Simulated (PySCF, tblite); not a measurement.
# C₂HSb: diradical character, part 3 of 3

tblite 0.8.0 and PySCF 2.14.0. Atoms count from 0. The steps go on from the part before.

### Step 18. Diradical character: PBE0/def2-TZVP, geometry of multiplicity 1

The job: settings as JSON, then the geometry in Å.

```
{"job": {"kind": "bs", "xc": "PBE0", "basis": "def2-TZVP", "rks": true, "grid": 1}, "charge": 0, "high_spin_multiplicity": 3}
Sb     2.411190     0.098682    -0.494813
C      0.370787     0.018761    -0.271369
C     -0.846572    -0.032273    -0.135130
H     -1.914836    -0.075624    -0.015996
```

Level: PBE0/def2-TZVP high-spin, broken-symmetry and restricted single points, gas phase.

The log of the run:

```text
high-spin state, multiplicity 3
final grid: 20864 points
cycle   1  E = -316.9018538639  dE = -2.024e-02  |g| = 4.624e-02  |ddm| = 7.536e-01
cycle   2  E = -316.9036972484  dE = -1.843e-03  |g| = 4.218e-02  |ddm| = 1.786e-01
cycle   3  E = -316.9047963684  dE = -1.099e-03  |g| = 1.940e-02  |ddm| = 6.238e-02
cycle   4  E = -316.9053347641  dE = -5.384e-04  |g| = 1.374e-02  |ddm| = 3.104e-02
cycle   5  E = -316.9056465710  dE = -3.118e-04  |g| = 9.684e-03  |ddm| = 2.758e-02
cycle   6  E = -316.9058083660  dE = -1.618e-04  |g| = 2.993e-03  |ddm| = 2.272e-02
cycle   7  E = -316.9058229641  dE = -1.460e-05  |g| = 8.777e-04  |ddm| = 7.070e-03
cycle   8  E = -316.9058254829  dE = -2.519e-06  |g| = 1.438e-04  |ddm| = 5.773e-03
cycle   9  E = -316.9058255150  dE = -3.206e-08  |g| = 4.261e-05  |ddm| = 8.571e-04
cycle  10  E = -316.9058255167  dE = -1.673e-09  |g| = 7.833e-06  |ddm| = 1.965e-04
converged SCF energy = -316.9058255167

broken-symmetry state, M_S = 0, start: spins of the second site flipped
final grid: 20864 points
cycle   1  E = -316.8949207139  dE = -3.421e-03  |g| = 1.220e-02  |ddm| = 1.024e-01
cycle   2  E = -316.8951621658  dE = -2.415e-04  |g| = 5.042e-03  |ddm| = 2.890e-02
cycle   3  E = -316.8951995069  dE = -3.734e-05  |g| = 4.886e-03  |ddm| = 1.295e-02
cycle   4  E = -316.8952125642  dE = -1.306e-05  |g| = 3.158e-03  |ddm| = 5.578e-03
cycle   5  E = -316.8952195127  dE = -6.949e-06  |g| = 9.196e-04  |ddm| = 3.200e-03
cycle   6  E = -316.8952217989  dE = -2.286e-06  |g| = 2.887e-04  |ddm| = 2.887e-03
cycle   7  E = -316.8952218662  dE = -6.731e-08  |g| = 1.296e-04  |ddm| = 6.137e-04
cycle   8  E = -316.8952218809  dE = -1.465e-08  |g| = 2.412e-05  |ddm| = 2.162e-04
cycle   9  E = -316.8952218817  dE = -7.979e-10  |g| = 7.902e-06  |ddm| = 7.509e-05
converged SCF energy = -316.8952218817

<S^2> high spin = 2.0212, broken symmetry = 1.0139
E(HS) - E(BS) = -2327.23 cm-1
J_noodleman = 2327.23 cm-1
J_unprojected = 1163.61 cm-1
J_yamaguchi = 2310.22 cm-1

restricted closed-shell singlet
final grid: 20864 points
cycle   1  E = -316.8651073073  dE = -3.812e-03  |g| = 1.906e-02  |ddm| = 2.924e-01
cycle   2  E = -316.8652184469  dE = -1.111e-04  |g| = 8.374e-03  |ddm| = 5.799e-02
cycle   3  E = -316.8652312128  dE = -1.277e-05  |g| = 4.863e-03  |ddm| = 1.930e-02
cycle   4  E = -316.8652341149  dE = -2.902e-06  |g| = 3.533e-03  |ddm| = 7.269e-03
cycle   5  E = -316.8652377169  dE = -3.602e-06  |g| = 4.124e-04  |ddm| = 3.078e-03
cycle   6  E = -316.8652378026  dE = -8.576e-08  |g| = 3.123e-04  |ddm| = 1.452e-03
cycle   7  E = -316.8652378364  dE = -3.380e-08  |g| = 4.514e-05  |ddm| = 4.051e-04
cycle   8  E = -316.8652378372  dE = -7.800e-10  |g| = 7.784e-06  |ddm| = 8.613e-05
converged SCF energy = -316.8652378372
```

Run time: 7.5 s. Hardware: 1 thread of Intel Xeon Platinum 8488C, shared host; peak memory 0.43 GiB.

From this job:

```tsv
quantity	value
J (Yamaguchi)	2310 cm⁻¹
low less high spin, projected	13.4 kcal/mol
closed shell less high spin (no spin gap: the broken-symmetry state lies far lower)	25.5 kcal/mol
```

### Step 19. Diradical character: LC-wPBE/def2-TZVP, geometry of multiplicity 1

The job: settings as JSON, then the geometry in Å.

```
{"job": {"kind": "bs", "xc": "LC-wPBE", "basis": "def2-TZVP", "rks": true, "grid": 1}, "charge": 0, "high_spin_multiplicity": 3}
Sb     2.411190     0.098682    -0.494813
C      0.370787     0.018761    -0.271369
C     -0.846572    -0.032273    -0.135130
H     -1.914836    -0.075624    -0.015996
```

With the program's defaults for keys left out, this is: LC-wPBE/def2-TZVP high-spin, broken-symmetry and restricted single points, gas phase.

The log of the run:

```text
high-spin state, multiplicity 3
final grid: 20864 points
cycle   1  E = -316.9526969606  dE = -1.887e-02  |g| = 4.741e-02  |ddm| = 6.183e-01
cycle   2  E = -316.9547628940  dE = -2.066e-03  |g| = 2.892e-02  |ddm| = 1.901e-01
cycle   3  E = -316.9555967821  dE = -8.339e-04  |g| = 1.655e-02  |ddm| = 5.910e-02
cycle   4  E = -316.9564802414  dE = -8.835e-04  |g| = 1.157e-02  |ddm| = 4.540e-02
cycle   5  E = -316.9569537063  dE = -4.735e-04  |g| = 7.972e-03  |ddm| = 2.921e-02
cycle   6  E = -316.9572812900  dE = -3.276e-04  |g| = 2.685e-03  |ddm| = 3.249e-02
cycle   7  E = -316.9573300353  dE = -4.875e-05  |g| = 8.723e-04  |ddm| = 1.987e-02
cycle   8  E = -316.9573330728  dE = -3.037e-06  |g| = 3.062e-04  |ddm| = 6.898e-03
cycle   9  E = -316.9573332616  dE = -1.887e-07  |g| = 8.465e-05  |ddm| = 1.987e-03
cycle  10  E = -316.9573332679  dE = -6.368e-09  |g| = 3.118e-05  |ddm| = 8.740e-04
converged SCF energy = -316.9573332679

broken-symmetry state, M_S = 0, start: spins of the second site flipped
final grid: 20864 points
cycle   1  E = -316.9457030081  dE = -4.852e-03  |g| = 2.247e-02  |ddm| = 1.012e-01
cycle   2  E = -316.9464742316  dE = -7.712e-04  |g| = 9.972e-03  |ddm| = 5.186e-02
cycle   3  E = -316.9467126487  dE = -2.384e-04  |g| = 4.735e-03  |ddm| = 2.859e-02
cycle   4  E = -316.9467439642  dE = -3.132e-05  |g| = 3.283e-03  |ddm| = 6.169e-03
cycle   5  E = -316.9467785556  dE = -3.459e-05  |g| = 1.934e-03  |ddm| = 7.312e-03
cycle   6  E = -316.9467906346  dE = -1.208e-05  |g| = 6.087e-04  |ddm| = 5.975e-03
cycle   7  E = -316.9467926147  dE = -1.980e-06  |g| = 2.140e-04  |ddm| = 3.052e-03
cycle   8  E = -316.9467927319  dE = -1.172e-07  |g| = 6.286e-05  |ddm| = 8.099e-04
cycle   9  E = -316.9467927447  dE = -1.281e-08  |g| = 1.364e-05  |ddm| = 3.743e-04
cycle  10  E = -316.9467927449  dE = -2.025e-10  |g| = 5.322e-06  |ddm| = 8.951e-05
converged SCF energy = -316.9467927449

<S^2> high spin = 2.0353, broken symmetry = 1.0253
E(HS) - E(BS) = -2313.38 cm-1
J_noodleman = 2313.38 cm-1
J_unprojected = 1156.69 cm-1
J_yamaguchi = 2290.45 cm-1

restricted closed-shell singlet
final grid: 20864 points
cycle   1  E = -316.9122629003  dE = -3.685e-03  |g| = 1.762e-02  |ddm| = 2.232e-01
cycle   2  E = -316.9125664986  dE = -3.036e-04  |g| = 8.630e-03  |ddm| = 1.092e-01
cycle   3  E = -316.9126540533  dE = -8.755e-05  |g| = 5.604e-03  |ddm| = 3.404e-02
cycle   4  E = -316.9126859411  dE = -3.189e-05  |g| = 2.820e-03  |ddm| = 2.263e-02
cycle   5  E = -316.9126937837  dE = -7.843e-06  |g| = 1.497e-03  |ddm| = 6.832e-03
cycle   6  E = -316.9126958392  dE = -2.056e-06  |g| = 2.700e-04  |ddm| = 5.047e-03
cycle   7  E = -316.9126959289  dE = -8.969e-08  |g| = 1.228e-04  |ddm| = 2.366e-03
cycle   8  E = -316.9126959394  dE = -1.044e-08  |g| = 2.089e-05  |ddm| = 9.572e-04
cycle   9  E = -316.9126959398  dE = -4.130e-10  |g| = 4.939e-06  |ddm| = 1.807e-04
converged SCF energy = -316.9126959398
```

Wall time 14 s (1 thread of Intel Xeon Platinum 8488C, shared host); peak memory 0.43 GiB.

Key values:

```tsv
quantity	value
J (Yamaguchi)	2290 cm⁻¹
low less high spin, projected	13.3 kcal/mol
closed shell less high spin (no spin gap: the broken-symmetry state lies far lower)	28.0 kcal/mol
```

### Step 20. Diradical character: wB97X/def2-SVPD, geometry of multiplicity 1

The job: settings as JSON, then the geometry in Å.

```
{"job": {"kind": "bs", "xc": "wB97X", "basis": "def2-SVPD", "rks": true, "grid": 1, "x2c": false}, "charge": 0, "high_spin_multiplicity": 3}
Sb     2.411190     0.098682    -0.494813
C      0.370787     0.018761    -0.271369
C     -0.846572    -0.032273    -0.135130
H     -1.914836    -0.075624    -0.015996
```

Level: wB97X/def2-SVPD high-spin, broken-symmetry and restricted single points, gas phase.

The log of the run:

```text
high-spin state, multiplicity 3
final grid: 20864 points
cycle   1  E = -314.5766714039  dE = -2.315e+01  |g| = 1.924e+00  |ddm| = 8.208e+00
cycle   2  E = -309.1521104891  dE =  5.425e+00  |g| = 3.156e+00  |ddm| = 1.320e+01
cycle   3  E = -316.6449940049  dE = -7.493e+00  |g| = 5.009e-01  |ddm| = 1.214e+01
cycle   4  E = -316.7730831301  dE = -1.281e-01  |g| = 4.525e-01  |ddm| = 1.744e+00
cycle   5  E = -316.8888874572  dE = -1.158e-01  |g| = 1.386e-01  |ddm| = 6.632e-01
cycle   6  E = -316.9054305449  dE = -1.654e-02  |g| = 8.579e-02  |ddm| = 3.116e-01
cycle   7  E = -316.9135777477  dE = -8.147e-03  |g| = 2.136e-02  |ddm| = 2.405e-01
cycle   8  E = -316.9145171944  dE = -9.394e-04  |g| = 8.088e-03  |ddm| = 1.149e-01
cycle   9  E = -316.9146138343  dE = -9.664e-05  |g| = 2.142e-03  |ddm| = 3.629e-02
cycle  10  E = -316.9146281989  dE = -1.436e-05  |g| = 1.075e-03  |ddm| = 1.140e-02
cycle  11  E = -316.9146340294  dE = -5.831e-06  |g| = 5.721e-04  |ddm| = 6.410e-03
cycle  12  E = -316.9146361863  dE = -2.157e-06  |g| = 2.638e-04  |ddm| = 5.100e-03
cycle  13  E = -316.9146365911  dE = -4.048e-07  |g| = 1.064e-04  |ddm| = 2.395e-03
cycle  14  E = -316.9146366417  dE = -5.060e-08  |g| = 3.624e-05  |ddm| = 8.105e-04
cycle  15  E = -316.9146366461  dE = -4.413e-09  |g| = 1.471e-05  |ddm| = 2.276e-04
converged SCF energy = -316.9146366461

broken-symmetry state, M_S = 0, start: spins of the second site flipped
final grid: 20864 points
cycle   1  E = -316.9073886758  dE = -2.566e-03  |g| = 1.332e-02  |ddm| = 1.557e-01
cycle   2  E = -316.9077092337  dE = -3.206e-04  |g| = 6.368e-03  |ddm| = 2.686e-02
cycle   3  E = -316.9077995467  dE = -9.031e-05  |g| = 5.151e-03  |ddm| = 2.135e-02
cycle   4  E = -316.9078305101  dE = -3.096e-05  |g| = 2.263e-03  |ddm| = 1.099e-02
cycle   5  E = -316.9078457196  dE = -1.521e-05  |g| = 1.320e-03  |ddm| = 7.513e-03
cycle   6  E = -316.9078505341  dE = -4.815e-06  |g| = 3.305e-04  |ddm| = 5.034e-03
cycle   7  E = -316.9078510646  dE = -5.305e-07  |g| = 1.345e-04  |ddm| = 1.923e-03
cycle   8  E = -316.9078511263  dE = -6.172e-08  |g| = 2.396e-05  |ddm| = 7.446e-04
cycle   9  E = -316.9078511287  dE = -2.350e-09  |g| = 5.083e-06  |ddm| = 1.567e-04
converged SCF energy = -316.9078511287

<S^2> high spin = 2.0253, broken symmetry = 1.0137
E(HS) - E(BS) = -1489.25 cm-1
J_noodleman = 1489.25 cm-1
J_unprojected = 744.62 cm-1
J_yamaguchi = 1472.10 cm-1

restricted closed-shell singlet
final grid: 20864 points
cycle   1  E = -316.8799535837  dE = -2.483e-03  |g| = 1.645e-02  |ddm| = 3.486e-01
cycle   2  E = -316.8802068888  dE = -2.533e-04  |g| = 8.465e-03  |ddm| = 7.911e-02
cycle   3  E = -316.8802586205  dE = -5.173e-05  |g| = 5.941e-03  |ddm| = 2.579e-02
cycle   4  E = -316.8802839720  dE = -2.535e-05  |g| = 2.676e-03  |ddm| = 1.681e-02
cycle   5  E = -316.8802896455  dE = -5.673e-06  |g| = 1.077e-03  |ddm| = 7.228e-03
cycle   6  E = -316.8802913052  dE = -1.660e-06  |g| = 3.332e-04  |ddm| = 3.888e-03
cycle   7  E = -316.8802914242  dE = -1.191e-07  |g| = 8.360e-05  |ddm| = 1.268e-03
cycle   8  E = -316.8802914344  dE = -1.017e-08  |g| = 1.539e-05  |ddm| = 3.965e-04
cycle   9  E = -316.8802914348  dE = -4.370e-10  |g| = 3.982e-06  |ddm| = 7.032e-05
converged SCF energy = -316.8802914348
```

Run time: 5.9 s. Hardware: 1 thread of Intel Xeon Platinum 8488C, shared host; peak memory 0.43 GiB.

From this job:

```tsv
quantity	value
J (Yamaguchi)	1472 cm⁻¹
low less high spin, projected	8.5 kcal/mol
closed shell less high spin (no spin gap: the broken-symmetry state lies far lower)	21.6 kcal/mol
```

### Step 21. Diradical character: LC-wPBE/def2-SVPD, other SCF options, geometry of multiplicity 1

The job: settings as JSON, then the geometry in Å.

```
{"job": {"kind": "bs", "xc": "LC-wPBE", "basis": "def2-SVPD", "rks": true, "grid": 1, "scf": {"guess": "atom", "max_cycle": 69}, "x2c": false}, "charge": 0, "high_spin_multiplicity": 3}
Sb     2.411190     0.098682    -0.494813
C      0.370787     0.018761    -0.271369
C     -0.846572    -0.032273    -0.135130
H     -1.914836    -0.075624    -0.015996
```

With the program's defaults for keys left out, this is: LC-wPBE/def2-SVPD high-spin, broken-symmetry and restricted single points, gas phase.

The log of the run:

```text
high-spin state, multiplicity 3
final grid: 20864 points
cycle   1  E = -316.7426114684  dE =  4.318e-01  |g| = 4.181e-01  |ddm| = 3.075e+00
cycle   2  E = -316.7801552217  dE = -3.754e-02  |g| = 3.547e-01  |ddm| = 1.252e+00
cycle   3  E = -316.8639698704  dE = -8.381e-02  |g| = 3.573e-02  |ddm| = 5.499e-01
cycle   4  E = -316.8669906892  dE = -3.021e-03  |g| = 1.350e-02  |ddm| = 1.966e-01
cycle   5  E = -316.8673871793  dE = -3.965e-04  |g| = 6.798e-03  |ddm| = 5.853e-02
cycle   6  E = -316.8674550352  dE = -6.786e-05  |g| = 4.534e-03  |ddm| = 3.282e-02
cycle   7  E = -316.8674721676  dE = -1.713e-05  |g| = 1.153e-03  |ddm| = 1.037e-02
cycle   8  E = -316.8674763363  dE = -4.169e-06  |g| = 7.686e-04  |ddm| = 5.929e-03
cycle   9  E = -316.8674800680  dE = -3.732e-06  |g| = 4.047e-04  |ddm| = 6.773e-03
cycle  10  E = -316.8674813423  dE = -1.274e-06  |g| = 1.283e-04  |ddm| = 5.659e-03
cycle  11  E = -316.8674813922  dE = -4.989e-08  |g| = 4.188e-05  |ddm| = 1.723e-03
cycle  12  E = -316.8674814088  dE = -1.666e-08  |g| = 1.709e-05  |ddm| = 2.043e-04
cycle  13  E = -316.8674813947  dE =  1.408e-08  |g| = 6.216e-06  |ddm| = 9.979e-05
cycle  14  E = -316.8674813948  dE = -1.050e-10  |g| = 2.373e-06  |ddm| = 4.048e-05
converged SCF energy = -316.8674813948

broken-symmetry state, M_S = 0, start: spins of the second site flipped
final grid: 20864 points
cycle   1  E = -316.8552394553  dE = -4.118e-03  |g| = 1.946e-02  |ddm| = 9.288e-02
cycle   2  E = -316.8558692179  dE = -6.298e-04  |g| = 8.686e-03  |ddm| = 3.448e-02
cycle   3  E = -316.8560746044  dE = -2.054e-04  |g| = 4.265e-03  |ddm| = 2.488e-02
cycle   4  E = -316.8561062985  dE = -3.169e-05  |g| = 3.239e-03  |ddm| = 1.016e-02
cycle   5  E = -316.8561420710  dE = -3.577e-05  |g| = 1.332e-03  |ddm| = 1.225e-02
cycle   6  E = -316.8561500013  dE = -7.930e-06  |g| = 4.522e-04  |ddm| = 6.423e-03
cycle   7  E = -316.8561511968  dE = -1.195e-06  |g| = 1.486e-04  |ddm| = 3.302e-03
cycle   8  E = -316.8561512455  dE = -4.867e-08  |g| = 3.799e-05  |ddm| = 6.295e-04
cycle   9  E = -316.8561512501  dE = -4.625e-09  |g| = 3.997e-06  |ddm| = 2.115e-04
converged SCF energy = -316.8561512501

<S^2> high spin = 2.0362, broken symmetry = 1.0239
E(HS) - E(BS) = -2486.68 cm-1
J_noodleman = 2486.68 cm-1
J_unprojected = 1243.34 cm-1
J_yamaguchi = 2456.62 cm-1

restricted closed-shell singlet
final grid: 20864 points
cycle   1  E = -316.7076073271  dE =  4.668e-01  |g| = 5.816e-01  |ddm| = 4.348e+00
cycle   2  E = -316.7250658668  dE = -1.746e-02  |g| = 5.322e-01  |ddm| = 1.714e+00
cycle   3  E = -316.8190029826  dE = -9.394e-02  |g| = 4.184e-02  |ddm| = 7.888e-01
cycle   4  E = -316.8205885247  dE = -1.586e-03  |g| = 2.060e-02  |ddm| = 2.204e-01
cycle   5  E = -316.8208285710  dE = -2.400e-04  |g| = 1.143e-02  |ddm| = 6.144e-02
cycle   6  E = -316.8209219824  dE = -9.341e-05  |g| = 4.152e-03  |ddm| = 3.428e-02
cycle   7  E = -316.8209579635  dE = -3.598e-05  |g| = 1.216e-03  |ddm| = 2.423e-02
cycle   8  E = -316.8209604814  dE = -2.518e-06  |g| = 4.302e-04  |ddm| = 6.167e-03
cycle   9  E = -316.8209608560  dE = -3.747e-07  |g| = 1.126e-04  |ddm| = 1.963e-03
cycle  10  E = -316.8209608788  dE = -2.281e-08  |g| = 1.974e-05  |ddm| = 5.916e-04
cycle  11  E = -316.8209608793  dE = -4.892e-10  |g| = 3.822e-06  |ddm| = 1.204e-04
converged SCF energy = -316.8209608793
```

Run time: 9.3 s. Hardware: 1 thread of Intel Xeon Platinum 8488C, shared host; peak memory 0.43 GiB.

From this job:

```tsv
quantity	value
J (Yamaguchi)	2457 cm⁻¹
low less high spin, projected	14.3 kcal/mol
closed shell less high spin (no spin gap: the broken-symmetry state lies far lower)	29.2 kcal/mol
```

### Step 22. Diradical character (C2HSb (quartet)): HF/def2-TZVP, geometry of multiplicity 1

The job: settings as JSON, then the geometry in Å.

```
{"job": {"kind": "bs", "xc": "HF", "basis": "def2-TZVP", "rks": true, "grid": 1}, "charge": 0, "high_spin_multiplicity": 4}
Sb     2.411190     0.098682    -0.494813
C      0.370787     0.018761    -0.271369
C     -0.846572    -0.032273    -0.135130
H     -1.914836    -0.075624    -0.015996
```

With the program's defaults for keys left out, this is: HF/def2-TZVP high-spin, broken-symmetry and restricted single points, gas phase.

The log of the run:

```text
RuntimeError: Electron number 36 and spin 3 are not consistent
Note mol.spin = 2S = Nalpha - Nbeta, not 2S+1
```

Hardware: 1 thread of Intel Xeon Platinum 8488C, shared host.

Why it failed: Charge and multiplicity don't fit the number of electrons: an even count needs an odd multiplicity, and the reverse. The remedy is to mend the charge or the multiplicity.

### Step 23. The levels compared

J for H = −2J S1·S2; the gap is low spin less high spin (projected; unprojected where the broken-symmetry state collapsed; or NEVPT2):

```tsv
step	level	geometry	J (cm⁻¹)	gap (kcal/mol)	time
5	CASSCF and SC-NEVPT2/def2-TZVP (2,2)	geometry of multiplicity 3	3044	17.4	3.9 s
6	CASSCF and SC-NEVPT2/def2-TZVP (6,6)	geometry of multiplicity 3	2943	16.8	2.6 s
8	HF/def2-TZVP	geometry of multiplicity 3	3374	21.6	2.3 s
9	PBE0/def2-TZVP	geometry of multiplicity 3	2312	13.4	7.5 s
10	LC-wPBE/def2-TZVP	geometry of multiplicity 3	2291	13.3	13 s
11	wB97X/def2-SVPD	geometry of multiplicity 3	1471	8.5	5.7 s
12	LC-wPBE/def2-SVPD, other SCF options	geometry of multiplicity 3	2457	14.3	8.1 s
14	CASSCF and SC-NEVPT2/def2-TZVP (2,2)	geometry of multiplicity 1	3041	17.4	4.1 s
15	CASSCF and SC-NEVPT2/def2-TZVP (6,6)	geometry of multiplicity 1	2940	16.8	2.7 s
17	HF/def2-TZVP	geometry of multiplicity 1	3378	21.6	2.7 s
18	PBE0/def2-TZVP	geometry of multiplicity 1	2310	13.4	7.5 s
19	LC-wPBE/def2-TZVP	geometry of multiplicity 1	2290	13.3	14 s
20	wB97X/def2-SVPD	geometry of multiplicity 1	1472	8.5	5.9 s
21	LC-wPBE/def2-SVPD, other SCF options	geometry of multiplicity 1	2457	14.3	9.3 s
```

CASSCF times leave out a start SCF that an earlier step had already made.

### Step 24. Results

The summary covers parts 1 to 3.

```
                                                                                              quantity                                               value
                 J (CASSCF) (step 5, CASSCF and SC-NEVPT2/def2-TZVP (2,2), geometry of multiplicity 3)                                           3693 cm⁻¹
                 J (NEVPT2) (step 5, CASSCF and SC-NEVPT2/def2-TZVP (2,2), geometry of multiplicity 3)                                           3044 cm⁻¹
low less high spin (NEVPT2) (step 5, CASSCF and SC-NEVPT2/def2-TZVP (2,2), geometry of multiplicity 3)                                       17.4 kcal/mol
         diradical index y0 (step 5, CASSCF and SC-NEVPT2/def2-TZVP (2,2), geometry of multiplicity 3)                                                1.00
                                                                        J (geometry of multiplicity 3)  1471 (wB97X/def2-SVPD) to 3374 cm⁻¹ (HF/def2-TZVP)
                                                                        J (geometry of multiplicity 1)  1472 (wB97X/def2-SVPD) to 3378 cm⁻¹ (HF/def2-TZVP)
                 relaxed multiplicity 1 less 3 (PBE0-D3(BJ)/def2-SVP, unprojected, ⟨S²⟩ 1.01 and 2.02)                                        7.2 kcal/mol
                                                                                                  runs                  2 failed, 0 ended on unsound input
```

Step 7 is set aside for J and the spin gap: the orbitals were optimised for multiplicity 1 alone, so the other state lies too high. In steps 8, 17 the high-spin state is spin-contaminated, so J is rough. The spin gap (geometry of multiplicity 3) runs from 8.5 to 21.6 kcal/mol over the levels; with a spread this wide they need not describe the same pair of states. The levels (geometry of multiplicity 3) with a meaningful J put the high-spin state lower (ferromagnetic coupling), from 1471 to 3374 cm⁻¹. The spin gap (geometry of multiplicity 1) runs from 8.5 to 21.6 kcal/mol over the levels; with a spread this wide they need not describe the same pair of states. The levels (geometry of multiplicity 1) with a meaningful J put the high-spin state lower (ferromagnetic coupling), from 1472 to 3378 cm⁻¹.
